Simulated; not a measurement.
**Y2Te: a trial structure relaxed**

Where does Y2Te go from the start given, fluorite type (Fm-3m, No. 225)?

Computed with an electronic-structure code (DFT PBE, scalar-relativistic, plane waves, PAW, unless a step's input says otherwise).

## (1) The system as given

The structure is cubic, space group Fm-3m (No. 225). The conventional cell has a = 6.966 Å, b = 6.966 Å, c = 6.966 Å, α = 90.00°, β = 90.00°, γ = 90.00°. Y (site symmetry -43m) has 4 Te at 3.02 Å as nearest neighbours. Te (site symmetry m-3m) has 8 Y at 3.02 Å as nearest neighbours.

Structure file:

```xyz
3
Lattice="0.0000 3.4830 3.4830 3.4830 0.0000 3.4830 3.4830 3.4830 0.0000" Properties=species:S:1:pos:R:3 pbc="T T T"
Y     1.7415    1.7415    1.7415
Y     5.2245    5.2245    5.2245
Te    0.0000    0.0000    0.0000
```

This is candidate A: fluorite type (Fm-3m, No. 225).

## (2) Quick check of gap, pressure and forces (candidate A)

The input, input.yaml:

```yaml
crystal:
  lattice:
    - [0.0, 3.4829693933, 3.4829693933]
    - [3.4829693933, 0.0, 3.4829693933]
    - [3.4829693933, 3.4829693933, 0.0]
  atoms:
    - { symbol: "Y", position: [0.25, 0.25, 0.25] }
    - { symbol: "Y", position: [0.75, 0.75, 0.75] }
    - { symbol: Te, position: [0.0, 0.0, 0.0] }
basis:
  ecutwfc: 420
kpoints:
  mp_grid: { grid: [4, 4, 4] }
hamiltonian:
  xc: pbe
scf:
  occupations: { method: gaussian, width: 0.1 }
  lower_state_search: "off"
output:
  forces: true
  stress: true
  eigenvalues: true
```

Run with:

```bash
$ dft run input.yaml --threads 1 --pin off --max-ram 2560MiB --backend cpu --events-out ev --progress --plain --runs-dir out
```

The program printed (excerpt; [...] marks lines left out):

```text
Warning: RAYON_NUM_THREADS=1 ignored (pool sized by the plan → 1); use --threads N
[...]
Pseudopotentials: kind: paw
Pseudopotential: Y, paw, valence charge 11, recommended cutoff 420 eV (normal), Y.paw
Pseudopotential: Te, paw, valence charge 16, recommended cutoff 420 eV (normal), Te.paw
Functional definition: PBE
[...]
Crystal: 3 atoms, lattice volume = 84.504 Å³
Basis set: ecut = 420 eV, 1639 PW (Γ), exchange–correlation on 72×72×72 points (8 copies of the dense FFT grid, shifted against one another)
Bands: 23, of which v1, the nominal top of the filled ones, is band 19 counted from 1 (18 counted from 0)
Symmetry: 48 space group operations
Space group: Fm-3m (ITA 225), of the structure as read, at distance tolerance 4.4e-5 Å
[...]
SCF iter   6: F=-14678.684666 eV  HF=-14678.684666 eV  |F-HF|=6.41e-9  |Δ(HF+E_count)|=   6.67e-7  Δρ=4.24e-6  dr2=8.10e-9  ethr=2.63e-10  ⟨swp⟩=7.0  Hψ=892  notcnv=0
[...]
SCF converged after 6 iterations
Free energy (F): -14678.684666 eV
[...]
E sigma→0 (E₀):  -14678.657948 eV
Entropy (-TS):   -0.053436 eV (-17.812 meV/atom)
Fermi energy:    11.889007 eV
[...]
--- Forces (eV/Å), atoms counted from 1 ---
  atom   1  Y      0.00000000     0.00000000     0.00000000
  atom   2  Y      0.00000000    -0.00000000    -0.00000000
  atom   3  Te    -0.00000000     0.00000000    -0.00000000
[...]
--- Stress (GPa, compression-positive) ---
        5.635049      -0.000000      -0.000000
        0.000000       5.635049      -0.000000
        0.000000       0.000000       5.635049
  P = ⅓ Tr σ = 5.6350 GPa (56.350 kbar)
--- Band table (eV; the first three rows and the last of 8) ---
[... band rows left out ...]
[...]
```

Run time: 0.78 s. Hardware: 1 thread of Intel Xeon 6975P-C (Granite Rapids), shared host; peak memory 0.38 GiB.

The probe gives pressure 5.6 GPa, largest force 0.00 eV/Å, gap on this mesh none (metal). With stress or forces this large, a rough relaxation on a coarse mesh goes ahead of the careful one.

## (3) Coarse relaxation (candidate A)

Edit input.yaml of step 2 so:

```diff
@@ -22 +22,6 @@
   eigenvalues: true
+relax:
+  adjacent_minimum: "off"
+  f_tol: 0.04
+  max_steps: 70
+  cell: { stress_tol: 0.4 }
```

Run with:

```bash
$ dft run input.yaml --threads 1 --pin off --max-ram 2560MiB --backend cpu --events-out ev --progress --plain --runs-dir out
```

The program printed:

```text
Warning: RAYON_NUM_THREADS=1 ignored (pool sized by the plan → 1); use --threads N
Engine: dft, x86_64-unknown-linux-gnu
[... 4 set-up lines as earlier in the session ...]
  parameter kappa = 0.804
  parameter beta = 0.06672455060314922
  exchange = pbe_x(kappa = kappa, mu = beta*pi^2/3)
  correlation = pbe_c(beta = beta)
Crystal: 3 atoms, lattice volume = 84.504 Å³
Basis set: ecut = 420 eV, 1639 PW (Γ), exchange–correlation on 72×72×72 points (8 copies of the dense FFT grid, shifted against one another)
Bands: 23, of which v1, the nominal top of the filled ones, is band 19 counted from 1 (18 counted from 0)
[... 2 set-up lines as earlier in the session ...]
k-points: 8 of 64
Non-local potential: Y, projectors of the file, l = 0: 3, l = 1: 2, l = 2: 2, l = 3: 1
Non-local potential: Te, projectors of the file, l = 0: 2, l = 1: 2, l = 2: 2, l = 3: 2
PAW form: soft (Blöchl's): semilocal exchange-correlation on the pseudo side does not see the compensation charge
PAW one-centre angular grid: Y, 590 points (default); XC on 64 Gauss nodes
PAW one-centre angular grid: Te, 590 points (default); XC on 64 Gauss nodes
Initial density: superposition of atomic densities (neutral atoms: chi_scale 0, normalization atom), corrected by the library's trained network
Initial wavefunctions: pseudopotential atomic-orbital guess
Functional: x = pbe(κ = 0.804, μ = 0.2195149727645171), c = pbe(β = 0.06672455060314922)
SCF iter   1: F=—  HF=-14678.697722 eV  |F-HF|=—  |Δ(HF+E_count)|=         —  Δρ=6.45e-3  dr2=4.80e-2  ethr=1.77e-3  ⟨swp⟩=5.5  Hψ=831  notcnv=0
preconditioner: auto → none  [insulator: Δε(μ)=0.098 eV  Ē_g=5.828 eV  σ=0.100 eV  W_gap=0.50  n_scr=14 (ndim 8)  ℏωp=14.0 eV  f_vac=0.000  D(μ)=10.05/eV (n_scr^D=136)  ε∞_Penn≈6.8]
SCF iter   2: F=—  HF=-14678.685337 eV  |F-HF|=—  |Δ(HF+E_count)|=   1.24e-2  Δρ=2.56e-3  dr2=5.28e-3  ethr=1.26e-4  ⟨swp⟩=2.0  Hψ=298  notcnv=0
SCF iter   3: F=—  HF=-14678.684801 eV  |F-HF|=—  |Δ(HF+E_count)|=   5.36e-4  Δρ=8.91e-4  dr2=7.81e-4  ethr=1.39e-5  ⟨swp⟩=2.0  Hψ=232  notcnv=0
SCF iter   4: F=—  HF=-14678.684654 eV  |F-HF|=—  |Δ(HF+E_count)|=   1.46e-4  Δρ=2.20e-4  dr2=2.08e-5  ethr=2.06e-6  ⟨swp⟩=2.0  Hψ=248  notcnv=0
SCF iter   5: F=—  HF=-14678.684665 eV  |F-HF|=—  |Δ(HF+E_count)|=   1.04e-5  Δρ=4.83e-5  dr2=1.08e-6  ethr=5.47e-8  ⟨swp⟩=2.1  Hψ=286  notcnv=0
SCF iter   6: F=-14678.684666 eV  HF=-14678.684666 eV  |F-HF|=6.30e-9  |Δ(HF+E_count)|=   6.69e-7  Δρ=4.26e-6  dr2=8.12e-9  ethr=2.63e-10  ⟨swp⟩=7.0  Hψ=891  notcnv=0
SCF 1 converged in 6 iterations: F = -14678.684666 eV  dr2 = 8.12e-9
relax step   1: F+E_penalty+E_count = -14678.68466558 eV  Δ(F+E_penalty+E_count) = +0.000e0 eV  max|allowed force component| = 2.159e-17 eV/Å  Δτ_max = 0.0000 Å  P = +5.635 GPa  Ω = 84.504 Å³  (6 SCF iters, dr2 threshold 1.00e-7 eV, accepted)
Crystal: 3 atoms, lattice volume = 97.475 Å³
Basis set: ecut = 420 eV, 1917 PW (Γ), exchange–correlation on 72×72×72 points (8 copies of the dense FFT grid, shifted against one another)
Initial density: handed on by an earlier stage of this run
Initial wavefunctions: those handed on with the density
iter 1 solved again at ethr=5.41e-4 eV; its pass at ethr=3.10e-3 eV (dr2=2.06e-1 eV) is discarded
SCF iter   1: F=—  HF=-14678.837158 eV  |F-HF|=—  |Δ(HF+E_count)|=         —  Δρ=9.57e-3  dr2=2.11e-1  ethr=5.41e-4  ⟨swp⟩=1.0  Hψ=1108  notcnv=0
preconditioner: auto → none  [insulator: Δε(μ)=0.129 eV  Ē_g=5.711 eV  σ=0.100 eV  W_gap=0.64  n_scr=14 (ndim 8)  ℏωp=13.0 eV  f_vac=0.000  D(μ)=6.48/eV (n_scr^D=64)  ε∞_Penn≈6.2]
SCF iter   2: F=—  HF=-14678.784653 eV  |F-HF|=—  |Δ(HF+E_count)|=   5.25e-2  Δρ=3.70e-3  dr2=2.96e-2  ethr=5.41e-4  ⟨swp⟩=3.0  Hψ=280  notcnv=0
SCF iter   3: F=—  HF=-14678.775797 eV  |F-HF|=—  |Δ(HF+E_count)|=   8.86e-3  Δρ=1.66e-3  dr2=3.22e-3  ethr=7.78e-5  ⟨swp⟩=2.5  Hψ=336  notcnv=0
SCF iter   4: F=—  HF=-14678.775506 eV  |F-HF|=—  |Δ(HF+E_count)|=   2.92e-4  Δρ=2.26e-4  dr2=6.93e-5  ethr=8.48e-6  ⟨swp⟩=2.0  Hψ=217  notcnv=0
SCF iter   5: F=—  HF=-14678.775504 eV  |F-HF|=—  |Δ(HF+E_count)|=   1.53e-6  Δρ=8.81e-5  dr2=5.88e-6  ethr=1.82e-7  ⟨swp⟩=2.0  Hψ=320  notcnv=0
SCF iter   6: F=—  HF=-14678.775506 eV  |F-HF|=—  |Δ(HF+E_count)|=   2.48e-6  Δρ=2.67e-5  dr2=8.01e-7  ethr=1.55e-8  ⟨swp⟩=2.0  Hψ=324  notcnv=0
SCF iter   7: F=-14678.775506 eV  HF=-14678.775506 eV  |F-HF|=1.43e-7  |Δ(HF+E_count)|=   1.02e-7  Δρ=1.22e-5  dr2=2.22e-7  ethr=7.89e-10  ⟨swp⟩=5.6  Hψ=780  notcnv=0
SCF 2 converged in 7 iterations: F = -14678.775506 eV  dr2 = 2.22e-7
relax step   2: F+E_penalty+E_count = -14678.77550621 eV  Δ(F+E_penalty+E_count) = -9.084e-2 eV  max|allowed force component| = 5.435e-17 eV/Å  Δτ_max = 0.0000 Å  P = -1.921 GPa  Ω = 97.475 Å³  energy of the carried Pulay correction = -9.526e-4 eV  (7 SCF iters, dr2 threshold 3.00e-7 eV, accepted)
Crystal: 3 atoms, lattice volume = 93.815 Å³
Basis set: ecut = 420 eV, 1837 PW (Γ), exchange–correlation on 72×72×72 points (8 copies of the dense FFT grid, shifted against one another)
iter 1 solved again at ethr=7.21e-5 eV; its pass at ethr=3.10e-3 eV (dr2=2.74e-2 eV) is discarded
SCF iter   1: F=—  HF=-14678.812967 eV  |F-HF|=—  |Δ(HF+E_count)|=         —  Δρ=3.64e-3  dr2=2.76e-2  ethr=7.21e-5  ⟨swp⟩=1.0  Hψ=1103  notcnv=0
preconditioner: auto → Kerker (q_TF=auto, 2.347 Å⁻¹)  [metal: Δε(μ)=0.098 eV  Ē_g=5.681 eV  σ=0.100 eV  W_gap=0.44  n_scr=14 (ndim 8)  ℏωp=13.3 eV  f_vac=0.000  D(μ)=8.61/eV (n_scr^D=112)]
SCF iter   2: F=—  HF=-14678.807528 eV  |F-HF|=—  |Δ(HF+E_count)|=   5.44e-3  Δρ=1.94e-3  dr2=8.01e-3  ethr=7.21e-5  ⟨swp⟩=2.0  Hψ=201  notcnv=0
SCF iter   3: F=—  HF=-14678.805583 eV  |F-HF|=—  |Δ(HF+E_count)|=   1.94e-3  Δρ=4.30e-4  dr2=3.61e-4  ethr=2.11e-5  ⟨swp⟩=2.0  Hψ=229  notcnv=0
SCF iter   4: F=—  HF=-14678.805530 eV  |F-HF|=—  |Δ(HF+E_count)|=   5.38e-5  Δρ=1.76e-4  dr2=9.24e-5  ethr=9.50e-7  ⟨swp⟩=1.8  Hψ=223  notcnv=0
SCF iter   5: F=—  HF=-14678.805510 eV  |F-HF|=—  |Δ(HF+E_count)|=   1.94e-5  Δρ=5.54e-5  dr2=5.75e-6  ethr=2.43e-7  ⟨swp⟩=2.0  Hψ=220  notcnv=0
SCF iter   6: F=-14678.805510 eV  HF=-14678.805510 eV  |F-HF|=8.17e-9  |Δ(HF+E_count)|=   3.81e-7  Δρ=1.45e-5  dr2=2.76e-7  ethr=7.89e-10  ⟨swp⟩=4.9  Hψ=852  notcnv=0
SCF 3 converged in 6 iterations: F = -14678.805510 eV  dr2 = 2.76e-7
relax step   3: F+E_penalty+E_count = -14678.80550988 eV  Δ(F+E_penalty+E_count) = -3.000e-2 eV  max|allowed force component| = 7.324e-17 eV/Å  Δτ_max = 0.0000 Å  P = -0.643 GPa  Ω = 93.815 Å³  energy of the carried Pulay correction = -6.977e-4 eV  (6 SCF iters, dr2 threshold 3.00e-7 eV, accepted)
Crystal: 3 atoms, lattice volume = 92.463 Å³
Basis set: ecut = 420 eV, 1807 PW (Γ), exchange–correlation on 72×72×72 points (8 copies of the dense FFT grid, shifted against one another)
iter 1 solved again at ethr=7.59e-6 eV; its pass at ethr=3.10e-3 eV (dr2=2.88e-3 eV) is discarded
SCF iter   1: F=—  HF=-14678.809556 eV  |F-HF|=—  |Δ(HF+E_count)|=         —  Δρ=1.26e-3  dr2=3.26e-3  ethr=7.59e-6  ⟨swp⟩=2.0  Hψ=1042  notcnv=0
preconditioner: auto → Kerker (q_TF=auto, 2.352 Å⁻¹)  [metal: Δε(μ)=0.096 eV  Ē_g=5.761 eV  σ=0.100 eV  W_gap=0.43  n_scr=14 (ndim 8)  ℏωp=13.4 eV  f_vac=0.000  D(μ)=8.96/eV (n_scr^D=112)]
SCF iter   2: F=—  HF=-14678.808912 eV  |F-HF|=—  |Δ(HF+E_count)|=   6.43e-4  Δρ=6.90e-4  dr2=1.00e-3  ethr=7.59e-6  ⟨swp⟩=2.0  Hψ=205  notcnv=0
SCF iter   3: F=—  HF=-14678.808662 eV  |F-HF|=—  |Δ(HF+E_count)|=   2.50e-4  Δρ=1.55e-4  dr2=5.03e-5  ethr=2.64e-6  ⟨swp⟩=2.0  Hψ=230  notcnv=0
SCF iter   4: F=—  HF=-14678.808656 eV  |F-HF|=—  |Δ(HF+E_count)|=   6.08e-6  Δρ=6.40e-5  dr2=1.23e-5  ethr=1.32e-7  ⟨swp⟩=1.5  Hψ=189  notcnv=0
SCF iter   5: F=—  HF=-14678.808653 eV  |F-HF|=—  |Δ(HF+E_count)|=   2.49e-6  Δρ=1.82e-5  dr2=5.56e-7  ethr=3.23e-8  ⟨swp⟩=2.0  Hψ=218  notcnv=0
SCF iter   6: F=-14678.808653 eV  HF=-14678.808653 eV  |F-HF|=8.52e-9  |Δ(HF+E_count)|=   1.42e-9  Δρ=4.58e-6  dr2=2.13e-8  ethr=7.89e-10  ⟨swp⟩=5.9  Hψ=792  notcnv=0
SCF 4 converged in 6 iterations: F = -14678.808653 eV  dr2 = 2.13e-8
relax step   4: F+E_penalty+E_count = -14678.80865341 eV  Δ(F+E_penalty+E_count) = -3.144e-3 eV  max|allowed force component| = 5.782e-17 eV/Å  Δτ_max = 0.0000 Å  P = -0.061 GPa  Ω = 92.463 Å³  energy of the carried Pulay correction = -6.009e-4 eV  (6 SCF iters, dr2 threshold 3.00e-7 eV, accepted)
Initial wavefunctions: pseudopotential atomic-orbital guess (no wavefunctions were taken with the density)
iter 1 solved again at ethr=1.93e-7 eV; its pass at ethr=3.10e-3 eV (dr2=7.32e-5 eV) is discarded
SCF iter   1: F=—  HF=-14678.808827 eV  |F-HF|=—  |Δ(HF+E_count)|=         —  Δρ=2.30e-4  dr2=1.32e-6  ethr=1.93e-7  ⟨swp⟩=3.8  Hψ=1330  notcnv=0
preconditioner: auto → Kerker (q_TF=auto, 2.352 Å⁻¹)  [metal: Δε(μ)=0.099 eV  Ē_g=5.779 eV  σ=0.100 eV  W_gap=0.45  n_scr=14 (ndim 8)  ℏωp=13.4 eV  f_vac=0.000  D(μ)=9.18/eV (n_scr^D=112)]
SCF iter   2: F=—  HF=-14678.809096 eV  |F-HF|=—  |Δ(HF+E_count)|=   2.68e-4  Δρ=1.17e-4  dr2=3.63e-7  ethr=3.48e-9  ⟨swp⟩=2.0  Hψ=303  notcnv=0
SCF iter   3: F=—  HF=-14678.809185 eV  |F-HF|=—  |Δ(HF+E_count)|=   8.97e-5  Δρ=1.65e-5  dr2=1.28e-8  ethr=9.55e-10  ⟨swp⟩=2.9  Hψ=326  notcnv=0
SCF iter   4: F=-14678.809187 eV  HF=-14678.809187 eV  |F-HF|=3.78e-9  |Δ(HF+E_count)|=   1.73e-6  Δρ=1.27e-6  dr2=6.49e-10  ethr=5.05e-12  ⟨swp⟩=6.4  Hψ=794  notcnv=0
SCF 5 converged in 4 iterations: F = -14678.809187 eV  dr2 = 6.49e-10
relax step   5: F+E_penalty+E_count = -14678.80918723 eV  Δ(F+E_penalty+E_count) = -5.338e-4 eV  max|allowed force component| = 6.708e-17 eV/Å  Δτ_max = 0.0000 Å  P = -0.064 GPa  Ω = 92.463 Å³  stress off target by 6.44e-2 GPa  SCF on the basis re-selected at this cell (its energy is not comparable with the rows above)  (4 SCF iters)
basis re-selected at this cell: Δ(F+E_penalty+E_count) = -5.338e-4 eV, ΔP = -0.004 GPa vs the last step (what re-selecting the basis moved, of the pressure what is left beyond the Pulay correction that the steps carried, after the strain that the cell walked since its last selection, with what the two solves' SCF thresholds leave and, on support functions, any second-order correction that the steps lacked; it is no measure of the basis error at this ecutwfc). This SCF's stress stands 6.44e-2 GPa from its target on what of the cell is left free (relax.cell.stress_tol is 4.00e-1 GPa) and its largest allowed force component is 6.71e-17 eV/Å (relax.f_tol is 4.00e-2 eV/Å): within both
SCF converged after 4 iterations
Free energy (F): -14678.809187 eV
Harris-Foulkes:  -14678.809187 eV  (|F-HF|=3.78e-9)
Internal energy: -14678.763281 eV  (E = F + TS)
E sigma→0 (E₀):  -14678.786234 eV
Entropy (-TS):   -0.045906 eV (-15.302 meV/atom)
Fermi energy:    10.717064 eV
--- Per-component energies (eV) ---
  E_band       = -474.859719
  E_kinetic    = 796.267978
  E_local      = -2646.869607  (includes V_loc(G=0)·N_el)
  E_nonlocal   = -209.362145
  E_hartree    = 1288.996462
  E_xc         = -472.321598
  E_vxc        = -504.428422  (∫ρ·V_xc dr)
  E_paw        = -10314.512969  (= ΣΔE_a)
  E_vpaw       = -488.459935  (= ΣTr[D̂ρ^β])
  E_aug_tail   = -0.000200  (compensation charges beyond the density's cutoff)
  E_ewald      = -3120.961202
  E_smearing   = -0.045906  (= −TS)
  E_closure    = 0.000000  (closes the sum)
  Σ components = -14678.809187   (vs F -14678.809187, Δ=0.00e0)
--- Forces (eV/Å), atoms counted from 1 ---
  atom   1  Y     -0.00000000     0.00000000     0.00000000
  atom   2  Y     -0.00000000    -0.00000000    -0.00000000
  atom   3  Te     0.00000000     0.00000000     0.00000000
  max |Σ_I F_I| component: 6.94e-18 eV/Å
--- Stress (GPa, compression-positive) ---
       -0.064366      -0.000000      -0.000000
       -0.000000      -0.064366      -0.000000
       -0.000000      -0.000000      -0.064366
  P = ⅓ Tr σ = -0.0644 GPa (-0.644 kbar)
--- Band table (eV; the first three rows and the last of 8) ---
  k-point 0: bands = ["-32.2490", "-32.1812", "-27.2953", "-27.2953", "-27.2953", "-27.2718", "-27.2718", "-12.3885", "-12.3885", "-12.3885", "-12.1569", "-12.1569", "-12.1569", "-2.0366", "6.1522", "6.1522", "6.1522", "9.4580", "9.7917", "9.7917", "13.8370", "13.8370", "13.8370"]
  k-point 1: bands = ["-32.2388", "-32.1911", "-27.2952", "-27.2952", "-27.2944", "-27.2718", "-27.2718", "-12.3706", "-12.3580", "-12.3580", "-12.2088", "-12.1939", "-12.1939", "-1.8641", "5.7528", "6.3212", "6.3212", "10.1496", "10.1496", "10.7915", "12.2073", "12.7450", "12.7450"]
  k-point 2: bands = ["-32.2152", "-32.2145", "-27.2951", "-27.2951", "-27.2934", "-27.2718", "-27.2718", "-12.3225", "-12.2903", "-12.2862", "-12.2862", "-12.2721", "-12.2721", "-1.6901", "5.5808", "6.5059", "6.5059", "10.8706", "10.8706", "11.0658", "11.1003", "12.1206", "12.1206"]
  k-point 7: bands = ["-32.2147", "-32.2147", "-27.2949", "-27.2940", "-27.2940", "-27.2718", "-27.2717", "-12.4944", "-12.4625", "-12.2848", "-12.2848", "-12.1083", "-12.1073", "-1.5926", "5.8967", "5.8967", "6.7647", "9.4274", "10.6279", "10.6279", "12.0760", "12.1416", "12.1416"]
--- Relaxed structure (4 steps of the walk, 4 accepted, 1 SCFs on fresh bases) ---
  F+E_penalty+E_count = -14678.80918723 eV   max|allowed force component| = 6.708e-17 eV/Å   (the final SCF, on the basis selected at the relaxed cell)
  cell:  # Å, volume = 92.4626 Å³
    - [1.343904731269342e-33, 3.5890438993228626, 3.5890438993228626]
    - [3.5890438993228626, 2.5476824405164946e-34, 3.5890438993228626]
    - [3.5890438993228626, 3.5890438993228626, -1.254735363100539e-33]
  atoms:
    - { symbol: Y, position: [0.25, 0.25, 0.25] }
    - { symbol: Y, position: [0.7500000000000001, 0.7500000000000001, 0.7500000000000001] }
    - { symbol: Te, position: [3.0434197550991897e-34, -2.805341338802494e-34, -1.8909474213726454e-34] }
```

It took 3.7 s on 1 thread of Intel Xeon 6975P-C (Granite Rapids), shared host; peak memory 0.4 GiB.

Relaxation path:

```
step  energy from step 1 (eV/cell)  largest force component (eV/Å)  pressure (GPa)  volume (Å³)
   1                        0.0000                          0.0000            5.64        84.50
   2                       -0.0908                          0.0000           -1.92        97.48
   3                       -0.1208                          0.0000           -0.64        93.82
   4                       -0.1240                          0.0000           -0.06        92.46
   5                       -0.1245                          0.0000           -0.06        92.46
```

Step 1 is the start. Step 5 repeats the geometry before it on a plane-wave basis chosen anew for that cell, so its energy need not be comparable with the rows above.

Lengths and angles in the start's conventional setting:

|  | before | after | change |
| --- | --- | --- | --- |
| a (Å) | 6.966 | 7.178 | +3.0 % |
| b (Å) | 6.966 | 7.178 | +3.0 % |
| c (Å) | 6.966 | 7.178 | +3.0 % |
| volume (Å³/atom) | 28.17 | 30.82 | +9.4 % |
| shortest distance (Å) | 3.016 | 3.108 | +3.0 % |
| space group (0.01 Å) | Fm-3m | Fm-3m | same |

Forces and stress were held to the start's 48 operations: a distortion of lower symmetry was not tested.

(Part 1 of 3 ends here.)
